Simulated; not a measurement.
A run of the program:

Contents of input.yaml:

```yaml
crystal:
  lattice:
    - [0.0, 2.9505, 2.9505]
    - [2.9505, 0.0, 2.9505]
    - [2.9505, 2.9505, 0.0]
  atoms:
    - { symbol: Cm, position: [0.5, 0.5, 0.5], spin: 6.999, spin_axis: [4.041, 4.041, 4.041] }
    - { symbol: As, position: [0.0, 0.0, 0.0] }
hamiltonian:
  xc: r2scan
  pseudopotentials: { kind: paw_fr }
magnetization:
  noncollinear: true
  spin_orbit: true
kpoints:
  mp_grid: { grid: [6, 6, 6] }
  band_path:
    path:
      - [[0.0, 0.0, 0.0], [0.5, 0.0, 0.5], [0.5, 0.25, 0.75], [0.375, 0.375, 0.75], [0.0, 0.0, 0.0], [0.5, 0.5, 0.5], [0.625, 0.25, 0.625], [0.5, 0.25, 0.75], [0.5, 0.5, 0.5], [0.375, 0.375, 0.75]]
      - [[0.625, 0.25, 0.625], [0.5, 0.0, 0.5]]
    npoints: 14
scf:
  occupations: { method: fermi_dirac, width: 0.05 }
  n_extra_bands: 6
output:
  forces: true
  stress: true
  eigenvalues: true
  fatbands: true
```

Potentials or basis: built-in PAW.

The run is started by

```sh
$ dft run input.yaml --threads 2 --pin off --max-ram 5632MiB --backend cpu --events-out ev --progress --plain --runs-dir out
```

Hardware: 2 threads of Arm Neoverse V1, with other jobs on the host.

Q: Estimate the wall time of this run.

A: It took 2 min on 2 threads of Arm Neoverse V1 (shared host), peak memory 0.81 GiB. Counts: scf iterations 18, plane waves 1291, k points 32, bands 39.
